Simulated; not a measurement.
# BaY3F11 with one F vacancy: molecular dynamics, part 2 of 2

Purpose: to see whether any ions leave their sites. Runs: 80 steps of 2 fs under a Langevin thermostat at 900 K; 110 steps of 3 fs under a Langevin thermostat at 1170 K. Host space group P-1, cell charge +1.

DFT PBE, plane waves, PAW, scalar-relativistic, no spin polarisation. Earlier steps stand in the parts before.

### Step 8. The trajectory

The trajectory, every 6 steps (energies from step 0); msd is the mean square displacement from the start, the centre of mass held:

```tsv
time (fs)	T (K)	potential energy change (meV/atom)	msd F (Å²)	msd Y (Å²)	msd Ba (Å²)
0.0	1130	0.0	0.000	0.000	0.000
18.0	767	46.8	0.039	0.007	0.006
36.0	601	69.1	0.093	0.014	0.019
54.0	950	27.1	0.125	0.024	0.019
72.0	851	11.4	0.166	0.042	0.015
90.0	750	28.0	0.209	0.068	0.014
108.0	843	31.3	0.231	0.089	0.013
126.0	983	18.1	0.228	0.104	0.024
144.0	851	40.9	0.231	0.106	0.045
162.0	1046	43.6	0.247	0.091	0.062
180.0	1207	26.0	0.264	0.084	0.083
198.0	1249	28.8	0.284	0.105	0.095
216.0	1172	50.0	0.339	0.130	0.089
234.0	1152	62.6	0.393	0.162	0.075
252.0	1088	53.0	0.416	0.198	0.069
270.0	1076	52.7	0.443	0.224	0.077
288.0	1153	48.0	0.498	0.225	0.097
306.0	1155	26.0	0.571	0.217	0.128
324.0	1375	-8.4	0.637	0.232	0.166
330.0	1333	-0.4	0.660	0.239	0.177
```

time (fs), T (K) and a bar:
```
      0.0       1130 ######################
     15.0        855 ############
     30.0        517 
     42.0        814 ##########
     57.0        946 ###############
     72.0        851 ############
     87.0        751 ########
     99.0        747 ########
    114.0        895 #############
    129.0       1004 #################
    144.0        851 ############
    159.0        955 ###############
    171.0       1061 ###################
    186.0       1367 ##############################
    201.0       1206 ########################
    216.0       1172 #######################
    231.0       1121 #####################
    243.0       1082 ####################
    258.0       1082 ####################
    273.0       1173 #######################
    288.0       1153 ######################
    300.0       1168 #######################
    315.0       1303 ############################
    330.0       1333 #############################
```

Pair distribution over the second half of the run:

```tsv
r (Å)	g F–F	g Y–F	g Ba–F
0.68	0.00	0.00	0.00
0.84	0.00	0.00	0.00
1.00	0.00	0.00	0.00
1.16	0.00	0.00	0.00
1.32	0.00	0.00	0.00
1.48	0.00	0.00	0.00
1.64	0.00	0.00	0.00
1.80	0.00	0.00	0.00
1.96	0.00	0.91	0.00
2.12	0.00	4.01	0.00
2.28	0.14	4.97	0.29
2.44	0.92	2.35	1.77
2.60	2.21	1.09	3.34
2.76	2.51	0.66	3.08
2.92	2.03	0.36	1.90
3.08	1.50	0.32	1.19
```

First peaks of g(r) (not always the tallest), and, where a minimum follows, the mean number of second-named atoms round a first-named one up to the next minimum:

```tsv
pair	peak (Å)	height	minimum (Å)	neighbours
F–F	2.76	2.5	-	-
Y–F	2.20	5.2	-	-
Ba–F	2.68	3.6	-	-
```

### Step 9. Snapshots as a file

Extended XYZ, with forces in eV/Å:

```xyz
29
Lattice="7.738 0.000 0.000 3.650 7.403 0.000 3.492 -0.195 7.513" Properties=species:S:1:pos:R:3:forces:R:3 pbc="T T T" time_fs=111.0 T=850 dE=0.8488
Ba    9.493    5.471    2.437   -0.838    0.305   -0.030
Ba    5.742    1.722    4.927   -0.184   -0.800   -0.689
Y    11.098    5.158    5.950   -1.395    1.267    0.211
Y     5.672    5.792    2.363    0.055    0.398   -0.559
Y     7.107    5.325    6.329    0.930    1.156    0.362
Y     7.615    1.890    1.080    1.483   -0.594    1.379
Y     9.649    1.972    5.408    0.278   -1.034   -2.502
Y     3.715    2.056    1.523   -0.164   -0.279    0.402
F     3.838    7.050    1.071   -0.244   -0.276    0.467
F    11.401    6.128    3.897    0.773   -0.196    0.404
F     9.169    5.321    7.634   -0.103   -0.390   -0.481
F     5.785    1.266    2.289    0.397   -0.004    0.170
F     7.012    5.651    4.181   -1.201   -0.002   -0.833
F     5.214    4.062    5.720    0.284    0.413    0.196
F    12.651    6.458    6.609    0.486   -0.171    0.090
F    10.850    3.249    7.076    0.411    0.168   -1.564
F     7.171    4.303    1.805    0.897   -0.061    0.303
F     5.019    3.849    2.762   -1.194   -1.065    0.102
F    10.482    3.761    4.381   -0.558   -0.421    0.708
F     7.717    3.247    5.620    1.112   -0.136    0.200
F     3.417    4.140    0.650   -0.214    0.318   -0.283
F     2.124    1.458   -0.092    0.629    0.659    1.006
F     9.362    2.888    2.069    0.479   -0.136   -0.413
F     8.406    1.233    3.638   -0.112    0.235    1.087
F     8.936    6.183    5.372    1.825   -0.390   -0.264
F     5.789    1.781   -0.041   -2.086   -0.234   -0.128
F     3.441    1.272    3.586   -0.361    0.663    0.248
F     7.227    7.197    1.460    0.139   -0.111    0.225
F    11.366    0.555    6.097   -1.522    0.717    0.187
29
Lattice="7.738 0.000 0.000 3.650 7.403 0.000 3.492 -0.195 7.513" Properties=species:S:1:pos:R:3:forces:R:3 pbc="T T T" time_fs=219.0 T=1268 dE=1.4078
Ba    9.379    5.468    2.302    0.451   -0.090    0.319
Ba    5.914    1.817    4.914   -0.722   -0.733    0.707
Y    11.408    5.296    5.842   -2.052    0.359   -0.503
Y     5.656    5.314    2.265    0.380    1.373    0.314
Y     7.404    5.470    6.088    0.131    0.150    1.460
Y     7.469    1.619    1.267    2.807    0.057    0.375
Y     9.647    1.927    5.355    2.603    0.000   -0.469
Y     3.893    1.743    1.438   -0.461   -1.114    0.133
F     4.448    7.049    1.744   -1.178   -0.025   -0.996
F    12.334    6.252    4.090    0.184   -0.691   -0.251
F     9.618    5.577    7.221   -0.985   -0.855    0.278
F     5.735    1.190    2.461    1.362   -0.994    0.231
F     7.338    5.287    4.031   -0.393    0.019   -1.122
F     5.447    4.197    5.372    0.865    0.239    0.238
F    12.854    6.332    6.954    0.218   -0.572    0.512
F    11.172    3.124    6.717    0.219   -0.209    0.007
F     7.168    3.695    2.029    0.289   -0.180   -0.391
F     4.531    3.463    2.616    0.785    1.099   -0.213
F    10.319    3.814    4.075   -0.388    0.149    1.359
F     8.377    3.439    6.151   -0.762    0.415   -0.734
F     3.235    4.472    0.403    0.367    0.476    0.146
F     3.392    0.840   -0.427   -0.051    0.906   -1.019
F     9.646    2.032    1.697   -2.179    0.913   -0.422
F     8.294    1.488    3.925   -1.419    0.087   -0.896
F     9.608    6.673    4.785    0.157   -1.042    0.059
F     5.765    1.861    0.137   -0.674    0.110   -0.808
F     3.493    1.112    3.765   -0.297    0.733    0.485
F     7.353    6.904    1.676   -0.179   -0.961    0.675
F    11.022    0.290    6.267    0.922    0.381    0.525
29
Lattice="7.738 0.000 0.000 3.650 7.403 0.000 3.492 -0.195 7.513" Properties=species:S:1:pos:R:3:forces:R:3 pbc="T T T" time_fs=330.0 T=1333 dE=-0.0126
Ba    9.532    5.180    2.603    1.026    0.771    0.774
Ba    5.889    2.027    4.794    0.188   -1.015    1.097
Y    11.655    5.486    6.017   -1.085   -0.057    0.342
Y     5.718    5.014    2.097    0.471    1.099    0.616
Y     7.767    5.544    6.270   -1.023   -0.266   -0.037
Y     7.938    1.680    1.271   -0.760   -0.318   -0.571
Y     9.762    1.874    5.336   -0.650    0.058    1.653
Y     4.120    1.162    1.271    0.915    0.700    0.035
F     4.556    7.077    0.951    0.698   -0.364    0.281
F    11.754    5.955    3.944    0.646    0.057   -0.621
F     9.682    4.837    7.115    1.182    0.346    0.666
F     6.130    0.599    2.126   -0.045   -0.464    0.728
F     6.913    5.862    4.101    0.075   -1.496    0.600
F     5.785    4.383    5.963   -0.897    0.509    0.318
F    12.261    6.036    8.032    0.066    0.118   -1.342
F    11.793    2.277    6.755   -0.170    0.290   -0.661
F     7.642    3.958    1.856   -0.962   -0.959   -0.220
F     5.157    2.850    2.662   -0.431    1.071   -0.720
F    10.601    3.851    4.811    0.325   -0.052    0.078
F     8.061    3.443    5.490    0.376   -0.276   -0.290
F     4.070    4.620    0.919   -1.258   -0.205   -0.339
F     4.104    1.015   -0.968    0.036   -0.788   -0.300
F    10.028    2.426    1.201    0.495   -0.326    0.370
F     8.402    1.632    3.486   -0.125    0.166    0.223
F     9.254    6.708    5.351    1.001    0.104   -0.530
F     5.941    2.161    0.184    0.049    0.361    0.132
F     3.284    1.192    3.897    1.107    0.189   -0.777
F     6.974    6.743    1.989   -0.180    0.488   -0.736
F    10.693   -0.047    6.538   -1.070    0.260   -0.768
```

On run 2: Against a set 1170 K the second half averages 1186 K with a spread of 96 K (in equilibrium 29 atoms would scatter by about 177 K, over a far longer run). By the end 1 of 29 atoms (1 F) stand more than 1.54 Å from where they began, which a hop or a large turn of a group can both give.

### Step 10. What came out

This closing draws on all 2 parts.

| quantity | value |
| --- | --- |
| run 1: length | 80 steps of 2 fs |
| run 1: temperature, first and last step | 869 and 660 K |
| run 1: temperature, second half | mean 672 K, from 540 to 905 K |
| run 1: potential energy, second half | +38 meV/atom from this run's first step |
| run 1: mean square displacement, second half | F 0.173, Y 0.063, Ba 0.020 Å² |
| run 2: length | 110 steps of 3 fs |
| run 2: temperature, first and last step | 1130 and 1333 K |
| run 2: temperature, second half | mean 1186 K, from 1049 to 1406 K |
| run 2: potential energy, second half | +38 meV/atom from this run's first step |
| run 2: mean square displacement, second half | F 0.418, Y 0.171, Ba 0.096 Å² |

What this shows: Mean temperatures of the second halves: 672 K, 1186 K. In the last run: by the end 1 of 29 atoms (1 F) stand more than 1.54 Å from where they began, which a hop or a large turn of a group can both give. Averages from a run of 330 fs with 29 atoms are rough. The charged cell sits in a uniform background, with no correction for images.

Timing: of two timed runs behind this (PBE dynamics; inputs of 29 atoms), the shorter took 11 min of wall time and the longer 16 min, on one thread of Arm Neoverse V1. Launch command: `dft run input.yaml --threads 1 --pin off --max-ram 3072MiB --backend cpu --events-out ev --progress --plain --runs-dir out`. The hosts were shared with other jobs. The program was a development build.
